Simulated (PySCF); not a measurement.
# C₂₆H₂₄O₆: electronic excitations, NMR shifts

What do calculations give for the electronic excitations, NMR shifts of C₂₆H₂₄O₆ (`CO[C@H]1O[C@@H](O[C@H]2O[C@@H](O[C@@H]3O[C@@H](C)c4ccccc43)c3ccccc32)c2ccccc21`)?

Computed with PySCF 2.14.0 and routines of our own; the level stands in each step. Atoms count from 0.

### 1 The system as given

56 atoms, charge 0, multiplicity 1; geometry from: GFN2-xTB.

### 2 Electronic excitations: TDDFT BLYP/cc-pVDZ

Job settings and geometry (Å):

```
{"job": {"kind": "uv", "basis": "cc-pVDZ", "grid": 1, "kgrid": 0, "vcut": 0.3, "nstates": 1, "ntriplets": 2, "tda": false, "delta": ["ip_vertical"], "pop": false, "xc": "BLYP"}, "charge": 0, "multiplicity": 1}
C     -1.180078     3.255965     0.736598
O     -1.672079     2.021590     1.216786
C     -2.920195     1.680163     0.705231
O     -2.940856     1.525106    -0.706724
C     -2.946629     0.164727    -1.069141
O     -1.709262    -0.324871    -1.512066
C     -1.086241     0.407935    -2.538738
O     -0.089549     1.277983    -2.049743
C      1.171538     0.631138    -2.096457
O      1.487493    -0.019583    -0.900036
C      1.753298     0.859018     0.175605
O      3.060990     1.373810     0.105544
C      3.935326     0.638058     0.970983
C      4.867035     1.611034     1.686955
C      3.008797    -0.103679     1.894713
C      3.265347    -0.831178     3.038992
C      2.186553    -1.370398     3.725900
C      0.886655    -1.185679     3.279272
C      0.627789    -0.465832     2.121803
C      1.705484     0.066990     1.447982
C      1.016142    -0.409164    -3.171178
C      1.952902    -1.179823    -3.826120
C      1.499373    -2.086232    -4.774387
C      0.145879    -2.220161    -5.042687
C     -0.794735    -1.452951    -4.368998
C     -0.339092    -0.545136    -3.436390
C     -3.322403    -0.572804     0.186309
C     -3.593784    -1.908973     0.393322
C     -3.870810    -2.320177     1.689435
C     -3.866692    -1.416515     2.741810
C     -3.581726    -0.075067     2.530288
C     -3.313335     0.330547     1.239554
H     -1.901200     4.059760     0.929035
H     -0.259825     3.444923     1.285793
H     -0.977668     3.200608    -0.336456
H     -3.651153     2.481636     0.931174
H     -3.687283     0.065090    -1.885749
H     -1.831361     1.030302    -3.054701
H      1.919503     1.408378    -2.314995
H      1.047144     1.696808     0.137350
H      4.531380    -0.065421     0.367078
H      5.396113     2.213622     0.953547
H      5.587022     1.062371     2.288095
H      4.289029     2.268005     2.332093
H      4.274822    -0.973443     3.394906
H      2.363610    -1.936494     4.628497
H      0.064556    -1.605954     3.839722
H     -0.377035    -0.312230     1.762903
H      3.003640    -1.079669    -3.605317
H      2.210925    -2.697256    -5.309909
H     -0.182483    -2.934099    -5.783551
H     -1.848961    -1.563687    -4.570304
H     -3.579176    -2.608245    -0.427543
H     -4.085861    -3.360776     1.882064
H     -4.081328    -1.762432     3.742142
H     -3.562184     0.630006     3.346291
```

With the program's defaults for keys left out, this is: TDDFT BLYP/cc-pVDZ, vertical, gas phase, core orbitals frozen in the response, virtual orbitals cut by energy.

Run with:

```console
> OMP_NUM_THREADS=2 python large_run.py task.json out
```

One launch serves the whole session: the jobs run in the order shown.

Output:

```text
start: PBE on a coarse grid of 46306 points
cycle   1  E = -1454.3156534402  dE =  5.651e+00  |g| = 1.518e+00  |ddm| = 1.647e+01
cycle   2  E = -1453.3523739177  dE =  9.633e-01  |g| = 2.681e+00  |ddm| = 6.971e+00
cycle   3  E = -1454.7827169333  dE = -1.430e+00  |g| = 3.202e-01  |ddm| = 4.519e+00
cycle   4  E = -1454.8012356109  dE = -1.852e-02  |g| = 1.528e-01  |ddm| = 7.341e-01
cycle   5  E = -1454.8059083179  dE = -4.673e-03  |g| = 6.344e-02  |ddm| = 2.968e-01
cycle   6  E = -1454.8068842325  dE = -9.759e-04  |g| = 2.065e-02  |ddm| = 1.240e-01
cycle   7  E = -1454.8069899123  dE = -1.057e-04  |g| = 6.887e-03  |ddm| = 3.948e-02
final grid: 201319 points
cycle   8  E = -1456.0450021712  dE = -3.709e-03  |g| = 1.410e-01  |ddm| = 1.487e+00
cycle   9  E = -1456.0353342493  dE =  9.668e-03  |g| = 2.697e-01  |ddm| = 5.536e-01
cycle  10  E = -1456.0484828971  dE = -1.315e-02  |g| = 1.680e-02  |ddm| = 3.690e-01
cycle  11  E = -1456.0485255375  dE = -4.264e-05  |g| = 9.632e-03  |ddm| = 3.951e-02
cycle  12  E = -1456.0485463599  dE = -2.082e-05  |g| = 2.623e-03  |ddm| = 1.841e-02
cycle  13  E = -1456.0485502025  dE = -3.843e-06  |g| = 8.161e-04  |ddm| = 5.633e-03
cycle  14  E = -1456.0485508246  dE = -6.221e-07  |g| = 2.542e-04  |ddm| = 1.473e-03
cycle  15  E = -1456.0485491509  dE =  1.674e-06  |g| = 5.849e-05  |ddm| = 5.011e-04
converged SCF energy = -1456.0485491509
Vertical ionisation energy (delta-SCF) = 7.5935 eV   <S^2> = 0.752

Static polarisability (au): isotropic 250.475, principal 206.737 265.192 279.495

Singlet excitations
state   eV       nm        f      main configurations
  1   4.3258    286.6   0.00257   H->L 0.99

Triplet excitations (Tamm-Dancoff, eV): 4.2087 4.2593
```

Wall time 3.5 min (2 threads of AMD EPYC 7R43, shared host); peak memory 1.6 GiB.

Frontier orbitals and where they lie:

| orbital | eV | atoms |
| --- | --- | --- |
| HOMO−4 | -5.84 | O7 14 %, O1 13 %, C18 13 % |
| HOMO−3 | -5.83 | O1 18 %, O11 12 %, C17 8 % |
| HOMO−2 | -5.69 | O5 20 %, O7 14 %, O1 14 % |
| HOMO−1 | -5.59 | C16 21 %, C19 20 %, O9 14 % |
| HOMO | -5.42 | O11 33 %, O9 13 %, C17 9 % |
| LUMO | -1.11 | C29 17 %, C26 16 %, C27 14 % |
| LUMO+1 | -1.03 | C28 23 %, C31 22 %, C30 17 % |
| LUMO+2 | -0.91 | C21 22 %, C24 20 %, C23 18 % |
| LUMO+3 | -0.76 | C22 16 %, C25 16 %, C29 9 % |

With each of the 1 states as a Gaussian band of 0.4 eV half-width at 1/e, the curve within the window shown has maxima at 287 nm (ε 100) L/(mol cm). Beyond the last state computed it falls off for lack of states. The curve at chosen wavelengths:

```tsv
nm	ε (L/mol/cm)
268	59
271	71
273	78
276	88
278	93
281	99
283	102
286	104
288	104
291	101
294	97
296	92
299	85
301	80
304	71
306	65
309	56
312	48
314	43
317	35
319	31
322	25
324	22
327	17
329	15
332	12
```

Further results of this job:

| property | computed |
| --- | --- |
| dipole moment (D) | 1.32 |
| polarisability (Å³) | 37.12 |
| HOMO–LUMO gap (eV) | 4.32 |
| −ε(HOMO) (eV) | 5.42 |

### 3 Electronic excitations (C₂₆H₂₄O₆ (quintet)): BHandHLYP/6-31G*

The job, as its differences from that of step 2:

```diff
@@ -1,2 +1,2 @@
-{"job": {"kind": "uv", "basis": "cc-pVDZ", "grid": 1, "kgrid": 0, "vcut": 0.3, "nstates": 1, "ntriplets": 2, "tda": false, "delta": ["ip_vertical"], "pop": false, "xc": "BLYP"}, "charge": 0, "multiplicity": 1}
+{"job": {"kind": "uv", "basis": "6-31G*", "grid": 1, "kgrid": 0, "vcut": 1.5, "nstates": 1, "ntriplets": 2, "tda": false, "delta": [], "pop": false, "xc": "BHandHLYP", "scf": {"max_cycle": 54}}, "charge": 0, "multiplicity": 5}
 C     -1.180078     3.255965     0.736598
```

Method: BHandHLYP/6-31G*.

Output:

```text
NotImplementedError: this response code serves closed shells only; the SCF ended at -1455.36801772 Eh with <S^2> = 6.1137
```

It took 3.1 min on 2 threads of AMD EPYC 7R43, shared host; peak memory 1.4 GiB.

Diagnosis: The input makes an open shell, and this response code serves closed shells alone. The remedy is to restore the closed-shell charge and spin, or use an unrestricted response code.

### 4 Electronic excitations: TDDFT revPBE/6-31G**

The job, as its differences from that of step 3:

```diff
@@ -1,2 +1,2 @@
-{"job": {"kind": "uv", "basis": "6-31G*", "grid": 1, "kgrid": 0, "vcut": 1.5, "nstates": 1, "ntriplets": 2, "tda": false, "delta": [], "pop": false, "xc": "BHandHLYP", "scf": {"max_cycle": 54}}, "charge": 0, "multiplicity": 5}
+{"job": {"kind": "uv", "basis": "6-31G**", "grid": 1, "kgrid": 1, "vcut": 2.5, "nstates": 5, "ntriplets": 2, "tda": false, "delta": ["ip_vertical"], "pop": false, "xc": "revPBE"}, "charge": 0, "multiplicity": 1}
 C     -1.180078     3.255965     0.736598
```

With the program's defaults for keys left out, this is: TDDFT revPBE/6-31G**, vertical, gas phase, core orbitals frozen in the response, virtual orbitals cut by energy.

Output:

```text
start: PBE on a coarse grid of 46306 points
cycle   1  E = -1454.6336336801  dE =  5.504e+00  |g| = 1.546e+00  |ddm| = 8.175e+00
cycle   2  E = -1453.7067385276  dE =  9.269e-01  |g| = 2.665e+00  |ddm| = 4.596e+00
cycle   3  E = -1455.1229187720  dE = -1.416e+00  |g| = 3.309e-01  |ddm| = 3.255e+00
cycle   4  E = -1455.1435147310  dE = -2.060e-02  |g| = 1.463e-01  |ddm| = 4.947e-01
cycle   5  E = -1455.1477633750  dE = -4.249e-03  |g| = 6.431e-02  |ddm| = 2.202e-01
cycle   6  E = -1455.1487946896  dE = -1.031e-03  |g| = 1.916e-02  |ddm| = 8.710e-02
cycle   7  E = -1455.1488859559  dE = -9.127e-05  |g| = 6.803e-03  |ddm| = 2.801e-02
final grid: 201319 points
cycle   8  E = -1456.1117224103  dE = -9.102e-04  |g| = 5.745e-02  |ddm| = 3.132e-01
cycle   9  E = -1456.1104009757  dE =  1.321e-03  |g| = 9.691e-02  |ddm| = 1.526e-01
cycle  10  E = -1456.1124319196  dE = -2.031e-03  |g| = 1.522e-02  |ddm| = 1.022e-01
cycle  11  E = -1456.1124885938  dE = -5.667e-05  |g| = 3.895e-03  |ddm| = 1.940e-02
cycle  12  E = -1456.1124926160  dE = -4.022e-06  |g| = 1.526e-03  |ddm| = 6.118e-03
cycle  13  E = -1456.1124916801  dE =  9.360e-07  |g| = 3.164e-04  |ddm| = 2.052e-03
cycle  14  E = -1456.1124919406  dE = -2.606e-07  |g| = 1.080e-04  |ddm| = 4.156e-04
cycle  15  E = -1456.1124924383  dE = -4.977e-07  |g| = 3.138e-05  |ddm| = 1.418e-04
converged SCF energy = -1456.1124924383
Vertical ionisation energy (delta-SCF) = 7.5952 eV   <S^2> = 0.752

Static polarisability (au): isotropic 276.348, principal 231.799 290.291 306.955

Singlet excitations
state   eV       nm        f      main configurations
  1   4.3359    285.9   0.00246   H->L 0.99
  2   4.4086    281.2   0.00014   H->L+1 1.00
  3   4.5255    274.0   0.00177   H-1->L 0.98
  4   4.5754    271.0   0.01107   H->L+2 0.95
  5   4.5958    269.8   0.00015   H-1->L+1 1.00

Triplet excitations (Tamm-Dancoff, eV): 4.1581 4.2058
```

Wall time 3.1 min (2 threads of AMD EPYC 7R43, shared host); peak memory 1.4 GiB.

### 5 Electronic excitations: TDA LDA/6-31G

The job, as its differences from that of step 4:

```diff
@@ -1,2 +1,2 @@
-{"job": {"kind": "uv", "basis": "6-31G**", "grid": 1, "kgrid": 1, "vcut": 2.5, "nstates": 5, "ntriplets": 2, "tda": false, "delta": ["ip_vertical"], "pop": false, "xc": "revPBE"}, "charge": 0, "multiplicity": 1}
+{"job": {"kind": "uv", "basis": "6-31G", "grid": 1, "kgrid": 0, "vcut": 0.3, "nstates": 1, "ntriplets": 0, "tda": true, "delta": [], "pop": false, "xc": "LDA"}, "charge": 0, "multiplicity": 1}
 C     -1.180078     3.255965     0.736598
```

Level: TDA LDA/6-31G, vertical, gas phase, core orbitals frozen in the response, virtual orbitals cut by energy.

Output:

```text
start: PBE on a coarse grid of 46306 points
cycle   1  E = -1454.2583731245  dE =  5.898e+00  |g| = 1.488e+00  |ddm| = 8.311e+00
cycle   2  E = -1453.2940422874  dE =  9.643e-01  |g| = 2.658e+00  |ddm| = 5.430e+00
cycle   3  E = -1454.7267930038  dE = -1.433e+00  |g| = 3.127e-01  |ddm| = 3.759e+00
cycle   4  E = -1454.7479181075  dE = -2.113e-02  |g| = 1.172e-01  |ddm| = 5.555e-01
cycle   5  E = -1454.7503333340  dE = -2.415e-03  |g| = 6.202e-02  |ddm| = 2.121e-01
cycle   6  E = -1454.7512984556  dE = -9.651e-04  |g| = 1.172e-02  |ddm| = 9.133e-02
cycle   7  E = -1454.7513317350  dE = -3.328e-05  |g| = 5.570e-03  |ddm| = 2.392e-02
final grid: 201319 points
cycle   8  E = -1443.7789466931  dE = -1.768e-02  |g| = 6.319e-02  |ddm| = 6.775e-01
cycle   9  E = -1443.7780306323  dE =  9.161e-04  |g| = 9.582e-02  |ddm| = 1.990e-01
cycle  10  E = -1443.7797640232  dE = -1.733e-03  |g| = 2.081e-02  |ddm| = 1.225e-01
cycle  11  E = -1443.7798457575  dE = -8.173e-05  |g| = 9.820e-03  |ddm| = 3.938e-02
cycle  12  E = -1443.7798697472  dE = -2.399e-05  |g| = 2.122e-03  |ddm| = 1.442e-02
cycle  13  E = -1443.7798725154  dE = -2.768e-06  |g| = 4.146e-04  |ddm| = 3.896e-03
cycle  14  E = -1443.7798714649  dE =  1.050e-06  |g| = 2.486e-04  |ddm| = 8.222e-04
cycle  15  E = -1443.7798729672  dE = -1.502e-06  |g| = 5.666e-05  |ddm| = 3.698e-04
converged SCF energy = -1443.7798729672

Static polarisability (au): isotropic 242.781, principal 199.651 257.156 271.536

Singlet excitations
state   eV       nm        f      main configurations
  1   4.2519    291.6   0.00320   H->L 0.99
```

Wall time 17 s (2 threads of AMD EPYC 7R43, shared host); peak memory 1 GiB.

### 6 NMR shifts: GIAO PW91/pcSseg-1

The job, as its differences from that of step 5:

```diff
@@ -1,2 +1,2 @@
-{"job": {"kind": "uv", "basis": "6-31G", "grid": 1, "kgrid": 0, "vcut": 0.3, "nstates": 1, "ntriplets": 0, "tda": true, "delta": [], "pop": false, "xc": "LDA"}, "charge": 0, "multiplicity": 1}
+{"job": {"kind": "nmr", "basis": "pcSseg-1", "pop": false, "xc": "PW91"}, "charge": 0, "multiplicity": 1}
 C     -1.180078     3.255965     0.736598
```

Method: GIAO PW91/pcSseg-1 NMR shielding, non-relativistic, gas phase.

Output:

```text
start: PBE on a coarse grid of 46306 points
cycle   1  E = -1453.8028952999  dE =  5.490e+00  |g| = 1.574e+00  |ddm| = 8.050e+00
cycle   2  E = -1452.8079881837  dE =  9.949e-01  |g| = 2.774e+00  |ddm| = 5.132e+00
cycle   3  E = -1454.2733470497  dE = -1.465e+00  |g| = 3.461e-01  |ddm| = 3.863e+00
cycle   4  E = -1454.2937749793  dE = -2.043e-02  |g| = 1.565e-01  |ddm| = 5.244e-01
cycle   5  E = -1454.2984322285  dE = -4.657e-03  |g| = 6.514e-02  |ddm| = 2.295e-01
cycle   6  E = -1454.2993918708  dE = -9.596e-04  |g| = 2.259e-02  |ddm| = 9.161e-02
cycle   7  E = -1454.2995140771  dE = -1.222e-04  |g| = 7.243e-03  |ddm| = 3.214e-02
final grid: 426447 points
cycle   8  E = -1455.8821659809  dE = -2.253e-04  |g| = 7.910e-02  |ddm| = 3.246e-01
cycle   9  E = -1455.8790238456  dE =  3.142e-03  |g| = 1.545e-01  |ddm| = 2.122e-01
cycle  10  E = -1455.8831507457  dE = -4.127e-03  |g| = 1.023e-02  |ddm| = 1.514e-01
cycle  11  E = -1455.8831703776  dE = -1.963e-05  |g| = 5.298e-03  |ddm| = 1.477e-02
cycle  12  E = -1455.8831750220  dE = -4.644e-06  |g| = 1.181e-03  |ddm| = 7.295e-03
cycle  13  E = -1455.8831754666  dE = -4.446e-07  |g| = 4.598e-04  |ddm| = 1.902e-03
cycle  14  E = -1455.8831755136  dE = -4.699e-08  |g| = 8.979e-05  |ddm| = 5.409e-04
converged SCF energy = -1455.8831755136

GIAO shielding tensors (ppm)
atom      isotropic    diamagn.    paramagn.     s11        s22        s33       span
  0 C      120.731     249.286    -128.555     86.528     99.914    175.750     89.222
  1 O      228.458     414.606    -186.148    163.591    242.704    279.079    115.487
  2 C       64.043     243.890    -179.847     35.433     69.221     87.476     52.042
  3 O      184.043     404.662    -220.619    134.511    192.321    225.297     90.787
  4 C       66.894     242.236    -175.342     41.362     73.531     85.788     44.426
  5 O      145.920     417.718    -271.798    103.981    147.230    186.549     82.568
  6 C       68.740     239.971    -171.232     36.008     73.229     96.982     60.975
  7 O      170.658     403.200    -232.542    118.577    176.065    217.332     98.755
  8 C       71.152     240.999    -169.847     40.274     73.293     99.889     59.615
  9 O      146.298     414.878    -268.581     91.365    146.735    200.792    109.427
 10 C       70.311     252.479    -182.168     38.432     70.647    101.855     63.422
 11 O      202.296     405.319    -203.024    162.539    190.784    253.563     91.023
 12 C       94.119     240.934    -146.816     54.566     85.273    142.517     87.951
 13 C      157.215     247.384     -90.169    143.210    148.370    180.065     36.855
 14 C       31.526     268.592    -237.065    -53.037      4.363    143.253    196.290
 15 C       59.394     250.086    -190.692    -35.923     42.148    171.956    207.879
 16 C       50.476     254.968    -204.492    -54.912     36.554    169.787    224.699
 17 C       51.284     258.752    -207.468    -54.094     38.062    169.885    223.979
 18 C       51.922     257.116    -205.194    -41.752     23.535    173.984    215.736
 19 C       37.461     264.727    -227.265    -49.527     24.144    137.767    187.294
 20 C       34.714     261.941    -227.227    -52.932     13.423    143.652    196.583
 21 C       55.121     246.672    -191.550    -41.242     34.563    172.043    213.285
 22 C       49.938     254.138    -204.200    -54.755     33.766    170.802    225.557
 23 C       49.858     253.408    -203.551    -55.055     34.143    170.485    225.540
 24 C       56.307     247.323    -191.016    -40.258     37.469    171.710    211.968
 25 C       34.959     263.906    -228.947    -52.921     14.401    143.397    196.317
 26 C       35.060     262.994    -227.934    -53.171     16.365    141.986    195.157
 27 C       54.320     248.719    -194.399    -43.185     32.671    173.474    216.659
 28 C       48.759     255.587    -206.828    -56.795     31.428    171.645    228.439
 29 C       49.150     255.032    -205.882    -56.100     31.970    171.580    227.680
 30 C       54.522     247.806    -193.285    -43.846     33.711    173.699    217.545
 31 C       35.286     264.968    -229.682    -53.539     16.358    143.038    196.577
 32 H       28.090      28.621      -0.531     23.873     25.741     34.656     10.782
 33 H       27.681      34.290      -6.609     23.547     26.806     32.690      9.143
 34 H       26.726      35.139      -8.413     22.634     27.063     30.480      7.845
 35 H       25.121      27.808      -2.687     21.128     24.115     30.121      8.993
 36 H       24.635      29.461      -4.826     20.179     24.278     29.447      9.269
 37 H       24.881      31.538      -6.658     22.707     24.326     27.609      4.902
 38 H       24.811      32.319      -7.508     20.920     24.787     28.727      7.807
 39 H       24.490      40.881     -16.391     19.082     23.740     30.649     11.567
 40 H       25.802      31.430      -5.627     21.347     25.750     30.310      8.963
 41 H       29.841      27.590       2.252     25.061     28.266     36.197     11.136
 42 H       30.192      27.213       2.979     25.040     28.481     37.056     12.015
 43 H       30.715      30.906      -0.192     27.409     29.626     35.109      7.700
 44 H       24.534      32.759      -8.225     20.158     24.731     28.713      8.554
 45 H       24.413      30.197      -5.784     20.389     25.590     27.261      6.872
 46 H       24.786      36.659     -11.873     19.854     24.662     29.841      9.987
 47 H       24.823      44.345     -19.522     17.729     26.984     29.755     12.026
 48 H       24.164      34.744     -10.580     19.693     23.611     29.189      9.497
 49 H       24.194      28.060      -3.866     20.465     25.026     27.091      6.626
 50 H       24.137      27.436      -3.298     20.499     24.940     26.974      6.475
 51 H       24.095      33.654      -9.559     20.072     23.160     29.052      8.980
 52 H       24.047      35.437     -11.390     19.958     23.408     28.776      8.818
 53 H       24.041      30.380      -6.339     20.553     24.717     26.853      6.300
 54 H       23.959      29.424      -5.465     20.878     24.620     26.380      5.503
 55 H       23.959      33.594      -9.635     20.629     22.837     28.412      7.783
```

Run time: 88 s. Hardware: 2 threads of AMD EPYC 7R43, shared host; peak memory 1.3 GiB.

The references, computed at this level on geometries of the same kind, shield at (ppm): 1H TMS 31.65, 13C TMS 181.5, 17O H2O 336.1. Their shielding less the atom's gives the shift. The references are single molecules in the gas phase, so shifts against H2O, NH3, PH3, H3PO4 or CFCl3 are not on the usual liquid scales and can be off by tens of ppm. Atoms listed in one row are averaged.

| atoms | environment | σ (ppm) | δ (ppm) |
| --- | --- | --- | --- |
| C14 | substituted aromatic carbon | 31.5 | 149.9 |
| C20 | substituted aromatic carbon | 34.7 | 146.8 |
| C25 | substituted aromatic carbon | 35.0 | 146.5 |
| C26 | substituted aromatic carbon | 35.1 | 146.4 |
| C31 | substituted aromatic carbon | 35.3 | 146.2 |
| C19 | substituted aromatic carbon | 37.5 | 144.0 |
| C28 | aromatic CH | 48.8 | 132.7 |
| C29 | aromatic CH | 49.2 | 132.3 |
| C23 | aromatic CH | 49.9 | 131.6 |
| C22 | aromatic CH | 49.9 | 131.5 |
| C16 | aromatic CH | 50.5 | 131.0 |
| C17 | aromatic CH | 51.3 | 130.2 |
| C18 | aromatic CH | 51.9 | 129.6 |
| C27 | aromatic CH | 54.3 | 127.2 |
| C30 | aromatic CH | 54.5 | 127.0 |
| C21 | aromatic CH | 55.1 | 126.4 |
| C24 | aromatic CH | 56.3 | 125.2 |
| C15 | aromatic CH | 59.4 | 122.1 |
| C2 | sp3 carbon bearing two oxygens | 64.0 | 117.4 |
| C4 | sp3 carbon bearing two oxygens | 66.9 | 114.6 |
| C6 | sp3 carbon bearing two oxygens | 68.7 | 112.7 |
| C10 | sp3 carbon bearing two oxygens | 70.3 | 111.2 |
| C8 | sp3 carbon bearing two oxygens | 71.2 | 110.3 |
| C12 | sp3 CH bonded to O, on an aromatic ring | 94.1 | 87.4 |
| C0 | methyl carbon bonded to O | 120.7 | 60.7 |
| C13 | methyl carbon | 157.2 | 24.3 |
| H55 | hydrogen on an aromatic CH | 23.96 | 7.69 |
| H54 | hydrogen on an aromatic CH | 23.96 | 7.69 |
| H53 | hydrogen on an aromatic CH | 24.04 | 7.61 |
| H52 | hydrogen on an aromatic CH | 24.05 | 7.60 |
| H51 | hydrogen on an aromatic CH | 24.09 | 7.56 |
| H50 | hydrogen on an aromatic CH | 24.14 | 7.51 |
| H48 | hydrogen on an aromatic CH | 24.16 | 7.49 |
| H49 | hydrogen on an aromatic CH | 24.19 | 7.46 |
| H45 | hydrogen on an aromatic CH | 24.41 | 7.24 |
| H39 | hydrogen on an sp3 carbon bearing two oxygens | 24.49 | 7.16 |
| H44 | hydrogen on an aromatic CH | 24.53 | 7.12 |
| H36 | hydrogen on an sp3 carbon bearing two oxygens | 24.63 | 7.02 |
| H46 | hydrogen on an aromatic CH | 24.79 | 6.87 |
| H38 | hydrogen on an sp3 carbon bearing two oxygens | 24.81 | 6.84 |

Ring of atoms C2, O3, C4, C26, C31: NICS(0) -2.3, NICS(1) -2.4, NICS(1)zz -2.1 ppm (means of both faces).

Ring of atoms C6, O7, C8, C20, C25: NICS(0) -2.5, NICS(1) -2.6, NICS(1)zz -0.2 ppm (means of both faces).

The two faces differ (NICS(1)zz -3.1 and 2.6 ppm).

Ring of atoms C10, O11, C12, C14, C19: NICS(0) -3.1, NICS(1) -2.8, NICS(1)zz -1.2 ppm (means of both faces).

[end of part 1 of 2]
